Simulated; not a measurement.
# NbAs: energy against volume

Aim, for NbAs: follow energy and moments against volume.

Program: an electronic-structure code. Level of theory: DFT PBEsol, scalar-relativistic, plane waves, PAW. These are calculated values, not measurements.

2 further runs of the same task are left out: 2 set aside as unsound or not needed. Runs told in other sessions of the task aren't counted.

### Step 1. Starting point

Symmetry: F-43m, No. 216, cubic system. The conventional cell has a = 5.745 Å, b = 5.745 Å, c = 5.745 Å, α = 90.00°, β = 90.00°, γ = 90.00°. Nb (site symmetry -43m) is surrounded by 4 As at 2.49 Å. Around As (site symmetry -43m) lie 4 Nb at 2.49 Å.

Structure file:

```xyz
2
Lattice="0.0000 2.8724 2.8724 2.8724 0.0000 2.8724 2.8724 2.8724 0.0000" Properties=species:S:1:pos:R:3 pbc="T T T"
Nb    0.0000    0.0000    0.0000
As    1.4362    1.4362    1.4362
```

It is the result of an earlier relaxation at this level (volume 23.70 Å³/atom; gap on the mesh: none (metal)).

This is a hypothetical structure, made by putting the elements on a prototype's sites.

### Step 2. V/V0 = 0.8, start: large parallel starting moments

input.yaml

```yaml
crystal:
  lattice:
    - [0.0, 2.6664610825, 2.6664610825]
    - [2.6664610825, 0.0, 2.6664610825]
    - [2.6664610825, 2.6664610825, 0.0]
  atoms:
    - { symbol: Nb, position: [0.0, 0.0, 0.0], spin: 2.5 }
    - { symbol: As, position: [0.25, 0.25, 0.25] }
basis:
  ecutwfc: 420
kpoints:
  mp_grid: { grid: [12, 12, 12] }
hamiltonian:
  xc: pbesol
scf:
  occupations: { method: gaussian, width: 0.1 }
  lower_state_search: "off"
output:
  forces: true
  stress: true
  eigenvalues: true
  populations: true
magnetization:
  spin_polarized: true
```

Command:

```console
> dft run input.yaml --threads 1 --pin off --max-ram 2560MiB --backend cpu --events-out ev --progress --plain --runs-dir out
```

Output, shortened:

```text
Warning: RAYON_NUM_THREADS=1 ignored (pool sized by the plan → 1); use --threads N
[...]
Pseudopotentials: kind: paw
Pseudopotential: Nb, paw, valence charge 13, recommended cutoff 420 eV (normal), Nb.paw
Pseudopotential: As, paw, valence charge 15, recommended cutoff 420 eV (normal), As.paw
Functional definition: PBEsol
[...]
Crystal: 2 atoms, lattice volume = 37.917 Å³
Basis set: ecut = 420 eV, 725 PW (Γ), exchange–correlation on 54×54×54 points (8 copies of the dense FFT grid, shifted against one another)
Bands: 20, of which v1, the nominal top of the filled ones, is band 14 counted from 1 (13 counted from 0)
Symmetry: 24 space group operations
Space group: F-43m (ITA 216), of the structure as read, at distance tolerance 3.4e-5 Å
Magnetic group: BNS 216.74 (UNI 1576), of the structure as read, at distance tolerance 3.4e-5 Å
k-points: 72 of 1728 (time reversal used)
[...]
Starting moments: Σ|m| = 2.5 μB on 1 of 2 sites
[...]
SCF iter   1: F=—  HF=-9307.019267 eV  |F-HF|=—  |Δ(HF+E_count)|=         —  Δρ=9.03e-2 (↑9.03e-2 ↓5.55e-2)  dr2=2.57e0  dr2_m=1.54e0  M=0.770 μB ∫|m|=0.849 μB  β_m=0.30  ethr=3.10e-3  ⟨swp⟩=5.7  Hψ=14373  notcnv=0
[...]
spin=Collinear: Kerker preconditioning applied to the charge; magnetization (m = ρ↑ − ρ↓) channel mixes plain (no charge-response kernel on spin).
[...]
spin-set hold released at iteration 8 (site moments contracting): the magnetisation degrees of freedom join the quasi-Newton model from the next iteration; the mixer history was flushed
[...]
SCF iter  15: F=-9306.885257 eV  HF=-9306.885257 eV  |F-HF|=6.18e-11  |Δ(HF+E_count)|=   6.53e-9  Δρ=3.80e-7 (↑3.38e-7 ↓3.80e-7)  dr2=9.94e-11  dr2_m=1.60e-11  M=-0.000 μB ∫|m|=0.000 μB  ethr=6.67e-12  ⟨swp⟩=1.0  Hψ=8217  notcnv=0
WARN: the starting moments were not kept: the SCF closed with an absolute magnetisation of 8.0e-6 μB, where they sum to 2.5 μB in size (1 site). That is at most 0.1 of that sum. Measured as dr2_m measures the in/out step, that magnetisation stands 1.0e-11 eV from none, at or under the [...]
SCF converged after 15 iterations
Magnetization: -0.0000 μB (14.0000 up, 14.0000 down)
Absolute magnetization: 0.0000 μB (∫|ρ↑−ρ↓|, with the PAW one-centre terms)
Spin contamination: 0.0000 ħ² per cell (⟨S²⟩ above its minimum at these occupations)
Per-site moments (μB) at R_I (Å): [(-4.013139177367644e-6, 0.9525545022046161), (7.18390690633671e-7, 0.9525545022046161)]
Free energy (F): -9306.885257 eV
[...]
E sigma→0 (E₀):  -9306.881645 eV
Entropy (-TS):   -0.007225 eV (-3.613 meV/atom)
Fermi energy:    14.516917 eV
[...]
--- Forces (eV/Å), atoms counted from 1 ---
  atom   1  Nb     0.00000000    -0.00000000    -0.00000000
  atom   2  As    -0.00000000     0.00000000    -0.00000000
[...]
--- Stress (GPa, compression-positive) ---
       35.840179       0.000000      -0.000000
        0.000000      35.840179       0.000000
       -0.000000       0.000000      35.840179
  P = ⅓ Tr σ = 35.8402 GPa (358.402 kbar)
--- Band table (eV; the first three rows and the last of 144) ---
  k-point 0 ↑: bands = ["-40.4283", "-21.0626", "-21.0626", "-21.0626", "-20.9675", "-20.9675", "-16.5626", "-16.5626", "-16.5626", "1.7058", "10.2620", "10.2620", "10.2620", "14.4709", "14.4709", "17.6217", "21.3337", "21.3337", "21.3337", "24.8252"]
[...]
--- Löwdin populations: 2 sites ---
  site symbol       q [e]    m [muB]
     0     Nb     12.9521    -0.0000
     1     As     14.9572     0.0000
  spilling = 0.003239 (of n_electrons = 28.000000)
```

It took 16 s on 1 thread of Oxide Virtual Turin-like (Zen 5), shared host; peak memory 0.44 GiB.

Result: -4653.4408 eV/atom at zero smearing, pressure 35.84 GPa and no gap on the mesh. The moments have vanished. The log warns that the starting moments were lost.

### Step 3. V/V0 = 0.86, start: large parallel starting moments

Changes to input.yaml since step 2:

```diff
@@ -2,5 +2,5 @@
   lattice:
-    - [0.0, 2.6664610825, 2.6664610825]
-    - [2.6664610825, 0.0, 2.6664610825]
-    - [2.6664610825, 2.6664610825, 0.0]
+    - [0.0, 2.7315222189, 2.7315222189]
+    - [2.7315222189, 0.0, 2.7315222189]
+    - [2.7315222189, 2.7315222189, 0.0]
   atoms:
```

Command:

```console
> dft run input.yaml --threads 1 --pin off --max-ram 2560MiB --backend cpu --events-out ev --progress --plain --runs-dir out
```

Output, shortened:

```text
Warning: RAYON_NUM_THREADS=1 ignored (pool sized by the plan → 1); use --threads N
[...]
[... 4 set-up lines as earlier in the session ...]
[...]
Crystal: 2 atoms, lattice volume = 40.761 Å³
Basis set: ecut = 420 eV, 821 PW (Γ), exchange–correlation on 54×54×54 points (8 copies of the dense FFT grid, shifted against one another)
Bands: 20, of which v1, the nominal top of the filled ones, is band 14 counted from 1 (13 counted from 0)
[... 2 set-up lines as earlier in the session ...]
Magnetic group: BNS 216.74 (UNI 1576), of the structure as read, at distance tolerance 3.4e-5 Å
k-points: 72 of 1728 (time reversal used)
[...]
Starting moments: Σ|m| = 2.5 μB on 1 of 2 sites
[...]
WARN: the starting moments were not kept: the SCF closed with an absolute magnetisation of 8.2e-6 μB, where they sum to 2.5 μB in size (1 site). That is at most 0.1 of that sum. Measured as dr2_m measures the in/out step, that magnetisation stands 1.2e-11 eV from none, at or under the [...]
Spin contamination: 0.0000 ħ² per cell (⟨S²⟩ above its minimum at these occupations)
Per-site moments (μB) at R_I (Å): [(4.7152596675000416e-6, 0.9757966484347285), (-3.635368252828883e-7, 0.9757966484347285)]
Free energy (F): -9307.381876 eV
[...]
E sigma→0 (E₀):  -9307.377616 eV
Entropy (-TS):   -0.008521 eV (-4.260 meV/atom)
Fermi energy:    13.282699 eV
[...]
--- Forces (eV/Å), atoms counted from 1 ---
  atom   1  Nb     0.00000000    -0.00000000    -0.00000000
  atom   2  As    -0.00000000     0.00000000     0.00000000
[...]
--- Stress (GPa, compression-positive) ---
       20.918783       0.000000      -0.000000
       -0.000000      20.918783       0.000000
       -0.000000      -0.000000      20.918783
  P = ⅓ Tr σ = 20.9188 GPa (209.188 kbar)
--- Band table (eV; the first three rows and the last of 144) ---
  k-point 0 ↑: bands = ["-41.7803", "-22.1916", "-22.1916", "-22.1916", "-22.1192", "-22.1192", "-17.9028", "-17.9028", "-17.9028", "0.7719", "9.2671", "9.2671", "9.2671", "13.2557", "13.2557", "16.1146", "19.7613", "19.7613", "19.7613", "22.7992"]
[...]
--- Löwdin populations: 2 sites ---
  site symbol       q [e]    m [muB]
     0     Nb     12.8778     0.0000
     1     As     15.0312    -0.0000
  spilling = 0.003252 (of n_electrons = 28.000000)
```

It took 20 s on 1 thread of Oxide Virtual Turin-like (Zen 5), shared host; peak memory 0.46 GiB.

Read-out: -4653.6888 eV/atom at zero smearing, pressure 20.92 GPa and no gap on the mesh. The moments have vanished. The log warns that the starting moments were lost.

### Step 4. V/V0 = 0.92, start: large parallel starting moments

Changes to input.yaml since step 3:

```diff
@@ -2,5 +2,5 @@
   lattice:
-    - [0.0, 2.7315222189, 2.7315222189]
-    - [2.7315222189, 0.0, 2.7315222189]
-    - [2.7315222189, 2.7315222189, 0.0]
+    - [0.0, 2.79362342, 2.79362342]
+    - [2.79362342, 0.0, 2.79362342]
+    - [2.79362342, 2.79362342, 0.0]
   atoms:
```

Command:

```console
> dft run input.yaml --threads 1 --pin off --max-ram 2560MiB --backend cpu --events-out ev --progress --plain --runs-dir out
```

Output, shortened:

```text
Warning: RAYON_NUM_THREADS=1 ignored (pool sized by the plan → 1); use --threads N
[...]
[... 4 set-up lines as earlier in the session ...]
[...]
Crystal: 2 atoms, lattice volume = 43.605 Å³
Basis set: ecut = 420 eV, 869 PW (Γ), exchange–correlation on 54×54×54 points (8 copies of the dense FFT grid, shifted against one another)
Bands: 20, of which v1, the nominal top of the filled ones, is band 14 counted from 1 (13 counted from 0)
[... 1 set-up line as earlier in the session ...]
Space group: F-43m (ITA 216), of the structure as read, at distance tolerance 3.5e-5 Å
Magnetic group: BNS 216.74 (UNI 1576), of the structure as read, at distance tolerance 3.5e-5 Å
k-points: 72 of 1728 (time reversal used)
[...]
Starting moments: Σ|m| = 2.5 μB on 1 of 2 sites
[...]
WARN: the starting moments were not kept: the SCF closed with an absolute magnetisation of 6.5e-6 μB, where they sum to 2.5 μB in size (1 site). That is at most 0.1 of that sum. Measured as dr2_m measures the in/out step, that magnetisation stands 7.9e-12 eV from none, at or under the [...]
Spin contamination: 0.0000 ħ² per cell (⟨S²⟩ above its minimum at these occupations)
Per-site moments (μB) at R_I (Å): [(3.842256011403664e-6, 0.9979814007599555), (-3.8209261803654584e-7, 0.9979814007599555)]
Free energy (F): -9307.651835 eV
[...]
E sigma→0 (E₀):  -9307.646742 eV
Entropy (-TS):   -0.010187 eV (-5.093 meV/atom)
Fermi energy:    12.196948 eV
[...]
--- Forces (eV/Å), atoms counted from 1 ---
  atom   1  Nb     0.00000000    -0.00000000     0.00000000
  atom   2  As    -0.00000000    -0.00000000    -0.00000000
[...]
--- Stress (GPa, compression-positive) ---
       10.069589      -0.000000      -0.000000
       -0.000000      10.069589       0.000000
       -0.000000       0.000000      10.069589
  P = ⅓ Tr σ = 10.0696 GPa (100.696 kbar)
--- Band table (eV; the first three rows and the last of 144) ---
  k-point 0 ↑: bands = ["-42.9765", "-23.1992", "-23.1992", "-23.1992", "-23.1434", "-23.1434", "-19.0842", "-19.0842", "-19.0842", "-0.0337", "8.3991", "8.3991", "8.3991", "12.1859", "12.1859", "14.7825", "18.3394", "18.3394", "18.3394", "21.0722"]
[...]
--- Löwdin populations: 2 sites ---
  site symbol       q [e]    m [muB]
     0     Nb     12.8142     0.0000
     1     As     15.0941    -0.0000
  spilling = 0.003274 (of n_electrons = 28.000000)
```

Wall time 13 s (1 thread of Oxide Virtual Turin-like (Zen 5), shared host); peak memory 0.46 GiB.

This run gives -4653.8234 eV/atom at zero smearing, pressure 10.07 GPa and no gap on the mesh. The moments have vanished. The log warns that the starting moments were lost.

### Step 5. V/V0 = 0.96, start: large parallel starting moments

Changes to input.yaml since step 4:

```diff
@@ -2,5 +2,5 @@
   lattice:
-    - [0.0, 2.79362342, 2.79362342]
-    - [2.79362342, 0.0, 2.79362342]
-    - [2.79362342, 2.79362342, 0.0]
+    - [0.0, 2.8335377187, 2.8335377187]
+    - [2.8335377187, 0.0, 2.8335377187]
+    - [2.8335377187, 2.8335377187, 0.0]
   atoms:
```

Command:

```console
> dft run input.yaml --threads 1 --pin off --max-ram 2560MiB --backend cpu --events-out ev --progress --plain --runs-dir out
```

Output, shortened:

```text
Warning: RAYON_NUM_THREADS=1 ignored (pool sized by the plan → 1); use --threads N
[...]
[... 4 set-up lines as earlier in the session ...]
[...]
Crystal: 2 atoms, lattice volume = 45.501 Å³
Basis set: ecut = 420 eV, 893 PW (Γ), exchange–correlation on 54×54×54 points (8 copies of the dense FFT grid, shifted against one another)
Bands: 20, of which v1, the nominal top of the filled ones, is band 14 counted from 1 (13 counted from 0)
[... 1 set-up line as earlier in the session ...]
Space group: F-43m (ITA 216), of the structure as read, at distance tolerance 3.6e-5 Å
Magnetic group: BNS 216.74 (UNI 1576), of the structure as read, at distance tolerance 3.6e-5 Å
k-points: 72 of 1728 (time reversal used)
[...]
Starting moments: Σ|m| = 2.5 μB on 1 of 2 sites
[...]
WARN: the starting moments were not kept: the SCF closed with an absolute magnetisation of 1.2e-6 μB, where they sum to 2.5 μB in size (1 site). That is at most 0.1 of that sum. Measured as dr2_m measures the in/out step, that magnetisation stands 2.1e-13 eV from none, at or under the [...]
Spin contamination: 0.0000 ħ² per cell (⟨S²⟩ above its minimum at these occupations)
Per-site moments (μB) at R_I (Å): [(6.140455881701137e-7, 1.012240204377437), (-1.7375254250953859e-7, 1.012240204377437)]
Free energy (F): -9307.736976 eV
[...]
E sigma→0 (E₀):  -9307.731258 eV
Entropy (-TS):   -0.011437 eV (-5.719 meV/atom)
Fermi energy:    11.542954 eV
[...]
--- Forces (eV/Å), atoms counted from 1 ---
  atom   1  Nb     0.00000000    -0.00000000     0.00000000
  atom   2  As    -0.00000000     0.00000000    -0.00000000
[...]
--- Stress (GPa, compression-positive) ---
        4.513617       0.000000      -0.000000
        0.000000       4.513617      -0.000000
       -0.000000       0.000000       4.513617
  P = ⅓ Tr σ = 4.5136 GPa (45.136 kbar)
--- Band table (eV; the first three rows and the last of 144) ---
  k-point 0 ↑: bands = ["-43.6993", "-23.8127", "-23.8127", "-23.8127", "-23.7655", "-23.7655", "-19.7970", "-19.7970", "-19.7970", "-0.5126", "7.8795", "7.8795", "7.8795", "11.5409", "11.5409", "13.9767", "17.4630", "17.4630", "17.4630", "20.0596"]
[...]
--- Löwdin populations: 2 sites ---
  site symbol       q [e]    m [muB]
     0     Nb     12.7770     0.0000
     1     As     15.1309    -0.0000
  spilling = 0.003288 (of n_electrons = 28.000000)
```

It took 13 s on 1 thread of Oxide Virtual Turin-like (Zen 5), shared host; peak memory 0.46 GiB.

Result: -4653.8656 eV/atom at zero smearing, pressure 4.51 GPa and no gap on the mesh. The moments have vanished. The log warns that the starting moments were lost.

[end of part 1 of 2]
